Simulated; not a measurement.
# YAu (CsCl type): bands and what follows from them

Aim: the bands of YAu (CsCl type) near the Fermi level, with what follows from them: the Fermi surface and transport coefficients.

Computed with an electronic-structure code (DFT PBE, scalar-relativistic, plane waves, PAW, unless a step's input says otherwise).

6 further runs of the same task are left out: 6 set aside as unsound or not needed.

### Step 1. The starting structure

The structure is cubic, space group Pm-3m (No. 221). Conventional cell: a = 3.559 Å, b = 3.559 Å, c = 3.559 Å, α = 90.00°, β = 90.00°, γ = 90.00°. Y (site symmetry m-3m) has 8 Au at 3.08 Å in its first shell of neighbours. Around Au (site symmetry m-3m) lie 8 Y at 3.08 Å.

Structure file:

```cif
data_structure
_symmetry_space_group_name_H-M 'P 1'
_symmetry_Int_Tables_number 1
_cell_length_a 3.5590
_cell_length_b 3.5590
_cell_length_c 3.5590
_cell_angle_alpha 90.000
_cell_angle_beta 90.000
_cell_angle_gamma 90.000
_cell_volume 45.08
loop_
_atom_site_label
_atom_site_type_symbol
_atom_site_fract_x
_atom_site_fract_y
_atom_site_fract_z
_atom_site_occupancy
Y1 Y 0.00000 0.00000 0.00000 1
Au1 Au 0.50000 0.50000 0.50000 1
```

The cell is the measured one, not relaxed. An earlier run on this cell at PBE gave 3.83 GPa at 22.540 Å³/atom (10×10×10 mesh), metallic. The cell is compressed at this level.

### Step 2. Bands on a fine mesh, Fermi surface

File input.yaml:

```yaml
crystal:
  lattice:
    - [3.5589998453, 0.0, 0.0]
    - [0.0, 3.5589998453, 0.0]
    - [0.0, 0.0, 3.5589998453]
  atoms:
    - { symbol: "Y", position: [0.0, 0.0, 0.0] }
    - { symbol: Au, position: [0.5, 0.5, 0.5] }
basis:
  ecutwfc: 420
  ecutrho_ratio: 4
kpoints:
  mp_grid: { grid: [10, 10, 10] }
hamiltonian:
  xc: pbe
scf:
  occupations: { method: gaussian, width: 0.05 }
output:
  forces: true
  stress: true
  eigenvalues: true
  eigenstates:
    nscf_kmesh: { grid: [18, 18, 18] }
    de_dk: true
    e_range: [-2.5, 2.5]
  write_density: true
  write_potential: true
  elf: true
  volumetric_format: npy
```

On the command line:

```bash
dft run input.yaml --threads 4 --pin off --max-ram 9216MiB --backend cpu --events-out ev --progress --plain --runs-dir out
```

What it wrote:

```text
Warning: RAYON_NUM_THREADS=4 ignored (pool sized by the plan → 4); use --threads N
Engine: dft, aarch64-unknown-linux-gnu
Pseudopotentials: kind: paw
Pseudopotential: Y, paw, valence charge 11, recommended cutoff 420 eV (normal), Y.paw
Pseudopotential: Au, paw, valence charge 19, recommended cutoff 420 eV (normal), Au.paw
Functional definition: PBE
  parameter kappa = 0.804
  parameter beta = 0.06672455060314922
  exchange = pbe_x(kappa = kappa, mu = beta*pi^2/3)
  correlation = pbe_c(beta = beta)
Crystal: 2 atoms, lattice volume = 45.080 Å³
Basis set: ecut = 420 eV, 895 PW (Γ), exchange–correlation on 48×48×48 points (8 copies of the dense FFT grid, shifted against one another)
Bands: 19, of which v1, the nominal top of the filled ones, is band 15 counted from 1 (14 counted from 0)
Symmetry: 48 space group operations
Space group: Pm-3m (ITA 221), of the structure as read, at distance tolerance 3.6e-5 Å
k-points: 56 of 1000
Non-local potential: Y, projectors of the file, l = 0: 3, l = 1: 2, l = 2: 2, l = 3: 1
Non-local potential: Au, projectors of the file, l = 0: 3, l = 1: 2, l = 2: 2, l = 3: 1
PAW form: soft (Blöchl's): semilocal exchange-correlation on the pseudo side does not see the compensation charge
PAW one-centre angular grid: Y, 590 points (default); XC on 64 Gauss nodes
PAW one-centre angular grid: Au, 590 points (default); XC on 64 Gauss nodes
Initial density: superposition of atomic densities (neutral atoms: chi_scale 0, normalization atom), corrected by the library's trained network
Initial wavefunctions: pseudopotential atomic-orbital guess
Functional: x = pbe(κ = 0.804, μ = 0.2195149727645171), c = pbe(β = 0.06672455060314922)
SCF iter   1: F=—  HF=-16999.729885 eV  |F-HF|=—  |Δ(HF+E_count)|=         —  Δρ=1.59e-3  dr2=1.34e-3  ethr=1.77e-3  ⟨swp⟩=5.1  Hψ=4332  notcnv=0
preconditioner: auto → Kerker (q_TF=auto, 2.549 Å⁻¹)  [metal: Δε(μ)=0.031 eV  Ē_g=12.089 eV  σ=0.050 eV  W_gap=0.34  n_scr=18 (ndim 8)  ℏωp=24.7 eV  f_vac=0.000  D(μ)=0.43/eV (n_scr^D=0)]
SCF iter   2: F=—  HF=-16999.731284 eV  |F-HF|=—  |Δ(HF+E_count)|=   1.40e-3  Δρ=9.82e-4  dr2=5.56e-4  ethr=4.45e-6  ⟨swp⟩=2.1  Hψ=1925  notcnv=0
SCF iter   3: F=—  HF=-16999.731185 eV  |F-HF|=—  |Δ(HF+E_count)|=   9.90e-5  Δρ=1.85e-4  dr2=1.56e-5  ethr=1.85e-6  ⟨swp⟩=2.1  Hψ=1519  notcnv=0
SCF iter   4: F=—  HF=-16999.731156 eV  |F-HF|=—  |Δ(HF+E_count)|=   2.87e-5  Δρ=6.08e-5  dr2=7.64e-7  ethr=5.18e-8  ⟨swp⟩=2.3  Hψ=1572  notcnv=0
SCF iter   5: F=—  HF=-16999.731150 eV  |F-HF|=—  |Δ(HF+E_count)|=   6.04e-6  Δρ=9.69e-6  dr2=5.45e-8  ethr=2.55e-9  ⟨swp⟩=2.3  Hψ=1503  notcnv=0
SCF iter   6: F=—  HF=-16999.731150 eV  |F-HF|=—  |Δ(HF+E_count)|=  1.53e-10  Δρ=2.32e-6  dr2=2.04e-9  ethr=1.82e-10  ⟨swp⟩=2.1  Hψ=1479  notcnv=0
SCF iter   7: F=—  HF=-16999.731150 eV  |F-HF|=—  |Δ(HF+E_count)|=  7.20e-10  Δρ=4.67e-7  dr2=8.61e-11  ethr=6.79e-12  ⟨swp⟩=2.0  Hψ=1551  notcnv=0
SCF iter   8: F=-16999.731150 eV  HF=-16999.731150 eV  |F-HF|=0.00e0  |Δ(HF+E_count)|=  3.64e-12  Δρ=6.62e-8  dr2=1.37e-12  ethr=1.00e-12  ⟨swp⟩=5.6  Hψ=4379  notcnv=0
SCF 1 converged in 8 iterations: F = -16999.731150 eV  dr2 = 1.37e-12
NSCF: frozen V_eff on 220 k-points
SCF converged after 8 iterations
Free energy (F): -16999.731150 eV
Harris-Foulkes:  -16999.731150 eV  (|F-HF|=0.00e0)
Internal energy: -16999.730601 eV  (E = F + TS)
E sigma→0 (E₀):  -16999.730876 eV
Entropy (-TS):   -0.000549 eV (-0.274 meV/atom)
Fermi energy:    15.201516 eV
--- Per-component energies (eV) ---
  E_band       = -384.919727
  E_kinetic    = 910.975293
  E_local      = -2778.830852  (includes V_loc(G=0)·N_el)
  E_nonlocal   = 120.457509
  E_hartree    = 1126.415228
  E_xc         = -403.438051
  E_vxc        = -477.043305  (∫ρ·V_xc dr)
  E_paw        = -12530.590042  (= ΣΔE_a)
  E_vpaw       = -413.310254  (= ΣTr[D̂ρ^β])
  E_aug_tail   = 0.001405  (compensation charges beyond the density's cutoff)
  E_ewald      = -3444.721091
  E_smearing   = -0.000549  (= −TS)
  E_closure    = 0.000000  (closes the sum)
  Σ components = -16999.731150   (vs F -16999.731150, Δ=0.00e0)
--- Forces (eV/Å), atoms counted from 1 ---
  atom   1  Y     -0.00000000     0.00000000    -0.00000000
  atom   2  Au     0.00000000    -0.00000000    -0.00000000
  max |Σ_I F_I| component: 2.06e-29 eV/Å
--- Stress (GPa, compression-positive) ---
        3.830672       0.000000       0.000000
        0.000000       3.830672       0.000000
        0.000000       0.000000       3.830672
  P = ⅓ Tr σ = 3.8307 GPa (38.307 kbar)
--- Band table (eV; the first three rows and the last of 56) ---
  k-point 0: bands = ["-90.9410", "-42.3432", "-42.3432", "-42.3432", "-27.8272", "-7.6828", "-7.6828", "-7.6828", "7.6265", "9.5051", "9.5051", "10.7464", "10.7464", "10.7464", "16.1007", "16.1007", "19.6619", "19.6619", "19.6619"]
  k-point 1: bands = ["-90.9409", "-42.3440", "-42.3432", "-42.3432", "-27.8247", "-7.7189", "-7.6806", "-7.6806", "7.7912", "9.5433", "9.5911", "10.7293", "10.7293", "10.7615", "16.0166", "16.0974", "18.9091", "18.9091", "19.6098"]
  k-point 2: bands = ["-90.9409", "-42.3459", "-42.3430", "-42.3430", "-27.8181", "-7.8122", "-7.6749", "-7.6749", "8.2595", "9.6475", "9.8333", "10.6859", "10.6859", "10.8014", "15.7930", "15.8321", "17.9478", "17.9478", "19.4325"]
  k-point 55: bands = ["-90.9406", "-42.3496", "-42.3496", "-42.3496", "-27.7541", "-7.9507", "-7.9507", "-7.9507", "10.1685", "10.1685", "10.1685", "11.4784", "11.4784", "13.4188", "13.4188", "13.4188", "15.2028", "20.6380", "20.6380"]
--- Fermi surface from the table of eigenstates, both spin states counted (twice the sheets' area in a run without spin) ---
  How far the three rows differ hints at the mesh's error and does not bound it.
  reading                E - E_F (eV)   area (Å⁻²)  resistivity times mean free path along x, y, z (Ω·m²), under one mean free path over the surface
  by tetrahedra               -0.0014       24.583  1.2436e-15  1.2436e-15  1.2436e-15
  by the states' slopes  not read: the table lacks a row of a band that the level cuts (widen output.eigenstates.e_range, raise output.eigenstates.top_band)
  on every second point       -0.0259       23.041  1.3268e-15  1.3268e-15  1.3268e-15
```

Run time: 2.3 s. Hardware: 4 threads of Arm Neoverse V1, shared host; peak memory 0.38 GiB.

Result: volume 22.540 Å³/atom, pressure 3.83 GPa, no gap.

Bands that cross the Fermi level on the 18×18×18 mesh (edges cut at 2.5 eV from it):

```
spin  band  lowest (eV)  highest (eV)
both    15        -2.48          0.90
both    16        -1.78          1.06
```

Density in a lattice plane of the grid's cell (edges 3.56 and 3.56 Å, at 0.000 of the third edge), which holds Y.

Ten even steps from '0' (0.08 e/Å³) to '9' (3.62 e/Å³):
```
999964200000000000246999
999753100000000000135799
876532100000000000123567
544321000000000000012344
221100000000000000000112
000000000000000000000000
000000000000000000000000
000000000000000000000000
000000000000000000000000
000000000000000000000000
000000000000000000000000
000000000000000000000000
000000000000000000000000
000000000000000000000000
221100000000000000000112
544321000000000000012344
876532100000000000123567
999753100000000000135799
999964200000000000246999
899974210000000001247999
```
Columns run along the first of these edges and rows up along the second, over one cell in 24 and 20 even steps from the bottom left corner. Atoms in the plane (fractional): Y at (0.00, 0.00).

ELF in the same plane.

Ten even steps from '0' (0.05) to '9' (0.85):
```
568999730000000003799986
889998520000000002589998
999997410001110001479999
999864200012221000246899
776531100122222100113567
332110011222322211001123
000000112222222221100000
000001122222222222110000
000012223222222232221000
000112233222222233221100
000012223222222232221000
000001122222222222110000
000000112222222221100000
332110011222322211001123
776531100122222100113567
999864200012221000246899
999997410001110001479999
889998520000000002589998
568999730000000003799986
357999740000000004799975
```
Columns run along the first of these edges and rows up along the second, over one cell in 24 and 20 even steps from the bottom left corner. Atoms in the plane (fractional): Y at (0.00, 0.00).

Both are smooth fields of the valence electrons: close to the nuclei they are not physical.

ELF in the plane through atom 1 (Y) and two of its nearest Au neighbours, 7.2 Å on a side, that atom in the middle and its first bond to the right.

Ten even steps from ' ' (0.06) to '@' (0.86):
```
##--  ..------==++++++------..  ::##@@@@@@++..  ::
@@##::..----==**####**++----....##@@%%##@@@@++  ::
@@%%::..----++**%%%%**++----....%%@@##++%%@@**..::
@@**....----==++****++==----..  ==@@@@@@@@@@--  ::
==..  ::::------====--------::    --**##++::  ..::
..::::::::::::--------::::....          ....::::::
--------::::::::::........        ..::------------
========------::  ..++%%%%%%==    ::------========
++******++----::  ++@@@@@@@@@@++  ::----++**##**++
**%%%%##++----::..##@@##--##@@##..::----++##%%%%**
++**##**++----::  ++@@@@@@@@@@++  ::----++******++
========------::    ==%%%%%%++..  ::------========
------------::..        ........::::::::::--------
::::::....          ....::::--------::::::::::::..
::..  ::++##**--    ::--------====------::::  ..==
::  --@@@@@@@@@@==  ..----==++****++==----....**@@
::..**@@%%++##@@%%....----++**%%%%**++----..::%%@@
::  ++@@@@##%%@@##....----++**####**==----..::##@@
::  ..++@@@@@@##::  ..------++++++==------..  --##
```
Atoms in the plane (Å from the middle): Au (3.1, 0.0), Au (1.0, -2.9), Au (-1.0, 2.9), Au (-3.1, 0.0), Y (2.1, 2.9), Y (0.0, 0.0), Y (-2.1, -2.9).

### Step 3. States of the whole zone by energy, transport at constant relaxation time

input.yaml: that of step 2 with these lines changed.

```diff
@@ -21,9 +21,2 @@
   eigenvalues: true
-  eigenstates:
-    nscf_kmesh: { grid: [18, 18, 18] }
-    de_dk: true
-    e_range: [-2.5, 2.5]
-  write_density: true
-  write_potential: true
-  elf: true
-  volumetric_format: npy
+  states_by_energy: { minimum_broadening: 0.025 }
```

On the command line:

```bash
dft run input.yaml --threads 4 --pin off --max-ram 9216MiB --backend cpu --events-out ev --progress --plain --runs-dir out
```

What it wrote:

```text
Warning: RAYON_NUM_THREADS=4 ignored (pool sized by the plan → 4); use --threads N
Engine: dft, aarch64-unknown-linux-gnu
Pseudopotentials: kind: paw
Pseudopotential: Y, paw, valence charge 11, recommended cutoff 420 eV (normal), Y.paw
Pseudopotential: Au, paw, valence charge 19, recommended cutoff 420 eV (normal), Au.paw
Functional definition: PBE
  parameter kappa = 0.804
  parameter beta = 0.06672455060314922
  exchange = pbe_x(kappa = kappa, mu = beta*pi^2/3)
  correlation = pbe_c(beta = beta)
Crystal: 2 atoms, lattice volume = 45.080 Å³
Basis set: ecut = 420 eV, 895 PW (Γ), exchange–correlation on 48×48×48 points (8 copies of the dense FFT grid, shifted against one another)
Bands: 19, of which v1, the nominal top of the filled ones, is band 15 counted from 1 (14 counted from 0)
Symmetry: 48 space group operations
Space group: Pm-3m (ITA 221), of the structure as read, at distance tolerance 3.6e-5 Å
k-points: 56 of 1000
Non-local potential: Y, projectors of the file, l = 0: 3, l = 1: 2, l = 2: 2, l = 3: 1
Non-local potential: Au, projectors of the file, l = 0: 3, l = 1: 2, l = 2: 2, l = 3: 1
PAW form: soft (Blöchl's): semilocal exchange-correlation on the pseudo side does not see the compensation charge
PAW one-centre angular grid: Y, 590 points (default); XC on 64 Gauss nodes
PAW one-centre angular grid: Au, 590 points (default); XC on 64 Gauss nodes
Initial density: superposition of atomic densities (neutral atoms: chi_scale 0, normalization atom), corrected by the library's trained network
Initial wavefunctions: pseudopotential atomic-orbital guess
Functional: x = pbe(κ = 0.804, μ = 0.2195149727645171), c = pbe(β = 0.06672455060314922)
SCF iter   1: F=—  HF=-16999.729885 eV  |F-HF|=—  |Δ(HF+E_count)|=         —  Δρ=1.59e-3  dr2=1.34e-3  ethr=1.77e-3  ⟨swp⟩=5.1  Hψ=4332  notcnv=0
preconditioner: auto → Kerker (q_TF=auto, 2.549 Å⁻¹)  [metal: Δε(μ)=0.031 eV  Ē_g=12.089 eV  σ=0.050 eV  W_gap=0.34  n_scr=18 (ndim 8)  ℏωp=24.7 eV  f_vac=0.000  D(μ)=0.43/eV (n_scr^D=0)]
SCF iter   2: F=—  HF=-16999.731284 eV  |F-HF|=—  |Δ(HF+E_count)|=   1.40e-3  Δρ=9.82e-4  dr2=5.56e-4  ethr=4.45e-6  ⟨swp⟩=2.1  Hψ=1925  notcnv=0
SCF iter   3: F=—  HF=-16999.731185 eV  |F-HF|=—  |Δ(HF+E_count)|=   9.90e-5  Δρ=1.85e-4  dr2=1.56e-5  ethr=1.85e-6  ⟨swp⟩=2.1  Hψ=1519  notcnv=0
SCF iter   4: F=—  HF=-16999.731150 eV  |F-HF|=—  |Δ(HF+E_count)|=   3.52e-5  Δρ=6.08e-5  dr2=7.64e-7  ethr=5.18e-8  ⟨swp⟩=2.3  Hψ=1572  notcnv=0
iter 5 did not close the SCF: its close was put off for the readings that it lacked (scf_convergence_deferred on its scf_iter line)
SCF iter   5: F=-16999.731150 eV  HF=-16999.731150 eV  |F-HF|=2.32e-8  |Δ(HF+E_count)|=   4.31e-7  Δρ=9.69e-6  dr2=5.46e-8  ethr=2.55e-9  ⟨swp⟩=2.2  Hψ=1487  notcnv=0
SCF iter   6: F=-16999.731150 eV  HF=-16999.731150 eV  |F-HF|=4.95e-10  |Δ(HF+E_count)|=  6.18e-11  Δρ=2.31e-6  dr2=1.99e-9  ethr=1.82e-10  ⟨swp⟩=2.9  Hψ=3711  notcnv=0
SCF 1 converged in 6 iterations: F = -16999.731150 eV  dr2 = 1.99e-9
NSCF: frozen V_eff on 8 k-points
SCF converged after 6 iterations
Free energy (F): -16999.731150 eV
Harris-Foulkes:  -16999.731150 eV  (|F-HF|=4.95e-10)
Internal energy: -16999.730601 eV  (E = F + TS)
E sigma→0 (E₀):  -16999.730876 eV
Entropy (-TS):   -0.000549 eV (-0.274 meV/atom)
Fermi energy:    15.201525 eV
--- Per-component energies (eV) ---
  E_band       = -384.919144
  E_kinetic    = 910.975005
  E_local      = -2778.829798  (includes V_loc(G=0)·N_el)
  E_nonlocal   = 120.457337
  E_hartree    = 1126.414450
  E_xc         = -403.438015
  E_vxc        = -477.043263  (∫ρ·V_xc dr)
  E_paw        = -12530.589894  (= ΣΔE_a)
  E_vpaw       = -413.310007  (= ΣTr[D̂ρ^β])
  E_aug_tail   = 0.001405  (compensation charges beyond the density's cutoff)
  E_ewald      = -3444.721091
  E_smearing   = -0.000549  (= −TS)
  E_closure    = 0.000000  (closes the sum)
  Σ components = -16999.731150   (vs F -16999.731150, Δ=0.00e0)
--- Forces (eV/Å), atoms counted from 1 ---
  atom   1  Y      0.00000000     0.00000000     0.00000000
  atom   2  Au     0.00000000    -0.00000000     0.00000000
  max |Σ_I F_I| component: 8.84e-29 eV/Å
--- Stress (GPa, compression-positive) ---
        3.830664      -0.000000       0.000000
        0.000000       3.830664       0.000000
        0.000000       0.000000       3.830664
  P = ⅓ Tr σ = 3.8307 GPa (38.307 kbar)
--- Band table (eV; the first three rows and the last of 56) ---
  k-point 0: bands = ["-90.9409", "-42.3432", "-42.3432", "-42.3432", "-27.8272", "-7.6828", "-7.6828", "-7.6828", "7.6265", "9.5051", "9.5051", "10.7465", "10.7465", "10.7465", "16.1008", "16.1008", "19.6619", "19.6619", "19.6619"]
  k-point 1: bands = ["-90.9409", "-42.3439", "-42.3431", "-42.3431", "-27.8247", "-7.7189", "-7.6806", "-7.6806", "7.7912", "9.5433", "9.5911", "10.7293", "10.7293", "10.7615", "16.0166", "16.0974", "18.9091", "18.9091", "19.6098"]
  k-point 2: bands = ["-90.9409", "-42.3459", "-42.3430", "-42.3430", "-27.8181", "-7.8122", "-7.6749", "-7.6749", "8.2595", "9.6475", "9.8333", "10.6859", "10.6859", "10.8014", "15.7930", "15.8321", "17.9478", "17.9478", "19.4325"]
  k-point 55: bands = ["-90.9406", "-42.3496", "-42.3496", "-42.3496", "-27.7540", "-7.9507", "-7.9507", "-7.9507", "10.1685", "10.1685", "10.1685", "11.4784", "11.4784", "13.4188", "13.4188", "13.4188", "15.2028", "20.6380", "20.6380"]
```

Run time: 16 s. Hardware: 4 threads of Arm Neoverse V1, shared host; peak memory 0.78 GiB.

In short: volume 22.540 Å³/atom, pressure 3.83 GPa, a metal on this mesh.

A script then sums the file of states by energy over Fermi windows, for rigid-band transport at a constant relaxation time τ. Negative carriers are holes, and the chemical potential counts from the run's Fermi level:

```
T (K)  electrons added (10¹⁹ cm⁻³)  chemical potential (eV)  σ/τ xx (10²⁰/Ω m s)  Seebeck xx (μV/K)  Lorenz xx (10⁻⁸ V²/K²)
  300                            0                    0.006                 5.85                  4                    2.46
  300                            1                    0.006                 5.85                  4                    2.46
  300                           -1                    0.005                 5.85                  4                    2.46
  300                           10                    0.009                 5.84                  4                    2.46
  300                          -10                    0.002                 5.86                  4                    2.46
  300                          100                    0.044                 5.75                  3                    2.46
  300                         -100                   -0.035                 5.98                  4                    2.46
  600                            0                    0.002                 5.91                  7                    2.50
  600                            1                    0.002                  5.9                  7                    2.50
  600                           -1                    0.002                 5.91                  7                    2.50
  600                           10                    0.006                 5.89                  7                    2.50
  600                          -10                   -0.002                 5.92                  7                    2.50
  600                          100                    0.040                 5.81                  6                    2.51
  600                         -100                   -0.038                 6.03                  8                    2.50
  900                            0                   -0.003                 5.98                 10                    2.55
  900                            1                   -0.002                 5.98                 10                    2.55
  900                           -1                   -0.003                 5.98                 10                    2.55
  900                           10                    0.001                 5.97                 10                    2.55
  900                          -10                   -0.006                 5.99                 11                    2.55
  900                          100                    0.034                 5.88                  9                    2.55
  900                         -100                   -0.041                 6.09                 12                    2.54
```

### Step 4. Results

| quantity | value |
| --- | --- |
| Fermi-surface area, spins summed | 24.58 Å⁻² |
| resistivity × mean free path, xx and zz | 1.24, 1.24 × 10⁻¹⁵ Ω m² |
| largest S²σ/τ along x | at 900 K with 100 × 10¹⁹ cm⁻³ holes, S = 12 μV/K |

In words: On the fine mesh the Fermi surface has sheets from 2 bands. Among the cases computed, S²σ/τ along x is largest at 900 K for hole doping of 100 × 10¹⁹ cm⁻³. That is the edge of the range tried, not a located peak. Spin–orbit coupling is left out, though the cell holds Au; in elements this heavy it can shift levels and gaps by tenths of an eV.
